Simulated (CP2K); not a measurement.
# GFN2-xTB run of C2H6SiTe (SMILES [TeH][SiH]1CC1)

What is the vertical ionisation energy of C2H6SiTe at GFN2-xTB? 

Program for the calculation: CP2K 2026.2.

1 further run of the same task is left out (set aside as unsound or not needed).

### Step 1. The structure to begin with

C2H6SiTe: 10 atoms, total charge 0, spin state singlet. As SMILES, `[TeH][SiH]1CC1`. Geometry: a GFN2-xTB relaxation, a rough one for these elements and not checked as a minimum. This is one conformer, not always the lowest.

Bond lengths: Te1–Si2 2.473 Å, Si2–C3 1.883 Å, Si2–C4 1.878 Å, C3–C4 1.533 Å, Te1–H5 1.646 Å, Si2–H6 1.454 Å, C3–H7 1.080 Å, C3–H8 1.081 Å, C4–H9 1.081 Å, C4–H10 1.080 Å. Some angles: Te1–Si2–C3 120.2°, Te1–Si2–C4 115.8°, C3–Si2–C4 48.1°, Si2–C3–C4 65.8°, Si2–C4–C3 66.1°, Te1–Si2–H6 119.3°, C3–Si2–H6 116.8°, C4–Si2–H6 116.6°, Si2–Te1–H5 90.1°, Si2–C3–H7 120.4°.

### Step 2. Energy and gradient at GFN2-xTB

Input file run.inp:

```
&GLOBAL
  PROJECT_NAME run
  RUN_TYPE ENERGY_FORCE
  PRINT_LEVEL MEDIUM
&END

&FORCE_EVAL
  METHOD QUICKSTEP
  &DFT
    CHARGE 0
    MULTIPLICITY 1
    ! Quickstep
    &QS
      METHOD XTB
      EPS_DEFAULT 1.0E-10
      &XTB
        GFN_TYPE TBLITE
        &TBLITE
          METHOD GFN2
        &END
        CHECK_ATOMIC_CHARGES F
      &END
    &END
    &POISSON
      PERIODIC NONE
      POISSON_SOLVER ANALYTIC
    &END
    &SCF
      SCF_GUESS ATOMIC
      EPS_SCF 1.0E-06
      MAX_SCF 150
      ADDED_MOS 4
      &DIAGONALIZATION
        ALGORITHM STANDARD
      &END
      &MIXING
        METHOD DIRECT_P_MIXING
        ALPHA 0.4
      &END
      &SMEAR ON
        METHOD FERMI_DIRAC
        ELECTRONIC_TEMPERATURE [K] 300
      &END
    &END
    ! extra output
    &PRINT
      &MOMENTS
        PERIODIC F
        REFERENCE COM
        MAX_MOMENT 1
      &END
      &MO ON
        ENERGIES T
        OCCUPATION_NUMBERS T
        NDIGITS 6
        &EACH
          QS_SCF 0
        &END
        ADD_LAST NUMERIC
      &END
      &HIRSHFELD OFF
      &END
    &END
  &END
  ! atoms, cell and kinds
  &SUBSYS
    ! vacuum box
    &CELL
      ABC [angstrom] 20.8 19.2 19.4
      PERIODIC NONE
    &END
    &COORD
      UNIT bohr
      Te    -2.3409927     2.6308011    -3.8570822
      Si    -1.1697783     0.8263205     0.2924351
      C      0.7259005    -2.1793456     0.4650616
      C      2.2920110     0.2352898     0.8007714
      H     -5.3467533     2.5099720    -3.0685184
      H     -2.6454654     1.4891231     2.5125421
      H      0.6062808    -3.3840460     2.1085375
      H      1.1183966    -3.2615539    -1.2231252
      H      3.6431463     0.6334551    -0.6786007
      H      3.1172544     0.4999837     2.6479787
    &END
    &TOPOLOGY
      &CENTER_COORDINATES
      &END
    &END
  &END
  &PRINT
    &FORCES ON
    &END
  &END
&END
```

The run is started by

```sh
$ OMP_NUM_THREADS=1 cp2k.psmp run.inp > run.out
```

The log of the run:

```text
CP2K| version string:                                       CP2K version 2026.2
[...]
 GLOBAL| Method name                                                        CP2K
[...]
 GLOBAL| Run type                                                   ENERGY_FORCE
[...]
                             - Atoms:                                         10
[...]
                             - Spherical basis functions:                     32
[...]
 Number of electrons:                                                         24
[...]
  *** SCF run converged in    26 steps ***
[...]
  Fermi energy:                                                -0.24560069616662
[...]
 TB_DIPOLE| Moment [Debye]         -1.32831074       0.78632911      -0.24848933
 TB_DIPOLE| Derivative [a.u.]       0.00000000       0.00000000       0.00000000
[...]
 ENERGY| Total FORCE_EVAL ( QS ) energy [hartree]            -12.103791488404381
 FORCES| Atomic forces [hartree/bohr]
 FORCES|   Atom     x               y               z               |f|
 FORCES|      1 -1.16906809E-04  4.95249933E-05  1.36900193E-04   1.86712586E-04
 FORCES|      2  1.19428475E-04  4.07772469E-05 -1.95225549E-05   1.27699157E-04
 FORCES|      3 -1.83397736E-05  4.96841509E-05  2.21467861E-05   5.74050719E-05
 FORCES|      4 -1.04055548E-04  9.85731685E-07  1.92036553E-04   2.18418329E-04
 FORCES|      5  1.25217384E-04 -1.39256450E-04 -1.02356874E-04   2.13421371E-04
 FORCES|      6  1.20754486E-06  3.85954487E-05  5.95192817E-05   7.09479508E-05
 FORCES|      7 -3.84179951E-05  2.58981001E-05 -2.68221966E-05   5.35358214E-05
 FORCES|      8 -3.36842427E-05 -4.39640242E-05 -9.12850569E-05   1.06772774E-04
 FORCES|      9  8.65201967E-05 -1.42196765E-05 -7.49051697E-05   1.15320111E-04
 FORCES|     10 -2.09692318E-05 -8.02552125E-06 -9.57109624E-05   9.83092366E-05
 FORCES| Sum     1.86482774E-17  2.77691281E-17 -8.80914265E-19
 FORCES| Total atomic force                                       3.34613021E-17
[...]
```

Wall time 1.1 s (1 thread of AMD EPYC 7R43 (Zen 3), shared host); peak memory 0.18 GiB.

### Step 3. The doublet cation, same level

Input file qs.inp:

```
&GLOBAL
 PROJECT_NAME qs
 RUN_TYPE ENERGY_FORCE
 PRINT_LEVEL MEDIUM
&END GLOBAL
&FORCE_EVAL
 METHOD Quickstep
 &DFT
  CHARGE 1
  MULTIPLICITY 2
  UNRESTRICTED_KOHN_SHAM T
  &QS
   METHOD XTB
   EPS_DEFAULT 1.0E-10
   &XTB
    GFN_TYPE TBLITE
    &TBLITE
     METHOD GFN2
    &END TBLITE
    CHECK_ATOMIC_CHARGES F
   &END XTB
  &END QS
  &POISSON
   PERIODIC NONE
   POISSON_SOLVER ANALYTIC
  &END POISSON
  &SCF
   SCF_GUESS ATOMIC
   EPS_SCF 1.0E-06
   MAX_SCF 150
   ADDED_MOS 2
   &DIAGONALIZATION
    ALGORITHM STANDARD
   &END DIAGONALIZATION
   &MIXING
    METHOD DIRECT_P_MIXING
    ALPHA 0.4
   &END MIXING
   &SMEAR ON
    METHOD FERMI_DIRAC
    ELECTRONIC_TEMPERATURE [K] 300
   &END SMEAR
  &END SCF
  &PRINT
   &MOMENTS
    PERIODIC F
    REFERENCE COM
    MAX_MOMENT 1
   &END MOMENTS
   &MO ON
    ENERGIES T
    OCCUPATION_NUMBERS T
    NDIGITS 6
    &EACH
     QS_SCF 0
    &END EACH
    ADD_LAST NUMERIC
   &END MO
   &HIRSHFELD OFF
   &END HIRSHFELD
  &END PRINT
 &END DFT
 &SUBSYS
  &CELL
   ABC 20.8 19.2 19.4
   PERIODIC NONE
  &END CELL
  &COORD
   UNIT bohr
   Te    -2.3409927     2.6308011    -3.8570822
   Si    -1.1697783     0.8263205     0.2924351
   C      0.7259005    -2.1793456     0.4650616
   C      2.2920110     0.2352898     0.8007714
   H     -5.3467533     2.5099720    -3.0685184
   H     -2.6454654     1.4891231     2.5125421
   H      0.6062808    -3.3840460     2.1085375
   H      1.1183966    -3.2615539    -1.2231252
   H      3.6431463     0.6334551    -0.6786007
   H      3.1172544     0.4999837     2.6479787
  &END COORD
  &TOPOLOGY
   &CENTER_COORDINATES
   &END CENTER_COORDINATES
  &END TOPOLOGY
 &END SUBSYS
 &PRINT
  &FORCES ON
  &END FORCES
 &END PRINT
&END FORCE_EVAL
```

The run is started by

```sh
$ OMP_NUM_THREADS=1 cp2k.psmp qs.inp > qs.out
```

The log of the run:

```text
CP2K| version string:                                       CP2K version 2026.2
[...]
 GLOBAL| Method name                                                        CP2K
[...]
 GLOBAL| Run type                                                   ENERGY_FORCE
[...]
                             - Atoms:                                         10
[...]
                             - Spherical basis functions:                     32
[...]
 Number of electrons:                                                         12
[...]
  *** SCF run converged in    29 steps ***
[...]
  Fermi energy:                                                -0.55494397144002
[...]
 TB_DIPOLE| Moment [Debye]          1.18595606      -2.83999261       5.54003023
 TB_DIPOLE| Derivative [a.u.]       0.00000000       0.00000000       0.00000000
[...]
 ENERGY| Total FORCE_EVAL ( QS ) energy [hartree]            -11.658568457765746
 FORCES| Atomic forces [hartree/bohr]
 FORCES|   Atom     x               y               z               |f|
 FORCES|      1 -6.02746945E-03 -4.95458349E-04 -4.55636660E-03   7.57207657E-03
 FORCES|      2 -2.97450431E-02  1.93928737E-02  3.09002184E-03   3.56426623E-02
 FORCES|      3  3.28319545E-02 -9.19017141E-04  2.67406507E-03   3.29534893E-02
 FORCES|      4  1.43478304E-02 -2.79453827E-02  5.05270392E-04   3.14175102E-02
 FORCES|      5  4.81239076E-03  1.75231923E-03 -9.56261472E-04   5.21000609E-03
 FORCES|      6 -2.37682964E-03 -2.25579924E-04  1.14028069E-03   2.64583550E-03
 FORCES|      7 -5.49788835E-03  1.46418210E-03  1.59414334E-03   5.90862916E-03
 FORCES|      8 -3.55712720E-03  8.34229682E-04 -2.84270252E-03   4.62926028E-03
 FORCES|      9 -1.81216923E-03  2.94422681E-03 -2.53929069E-03   4.28957178E-03
 FORCES|     10 -2.97564869E-03  3.19760663E-03  1.89083995E-03   4.75966901E-03
 FORCES| Sum    -7.80625564E-18  2.03396328E-16 -1.26851654E-16
 FORCES| Total atomic force                                       2.39838166E-16
[...]
```

Wall time 1.2 s (1 thread of AMD EPYC 7R43 (Zen 3), shared host); peak memory 0.18 GiB.

### Step 4. Outcome

At GFN2-xTB:

| quantity | value |
| --- | --- |
| singlet C2H6SiTe: total energy | -12.10379 Eh |
| singlet C2H6SiTe: dipole moment (from atomic charges alone) | 1.56 D |
| singlet C2H6SiTe: HOMO energy | -9.26 eV |
| singlet C2H6SiTe: LUMO energy | -5.79 eV |
| singlet C2H6SiTe: HOMO–LUMO gap | 3.47 eV |
| singlet C2H6SiTe: largest force on an atom | 0.011 eV/Å |
| doublet cation: total energy | -11.65857 Eh |
| doublet cation: HOMO energy (highest over α and β) | -15.21 eV |
| doublet cation: LUMO energy (lowest over α and β) | -14.99 eV |
| doublet cation: largest force on an atom | 1.833 eV/Å |
| vertical ionisation energy (to the doublet cation) | 12.115 eV |

In words: Removing an electron at fixed nuclei costs 12.12 eV (1169 kJ/mol). xTB total energies overstate such differences by several eV unless an empirical shift is taken off; none is applied here. The dipole (singlet C2H6SiTe) comes from point charges on the atoms alone, without atomic dipoles, so it is partial.
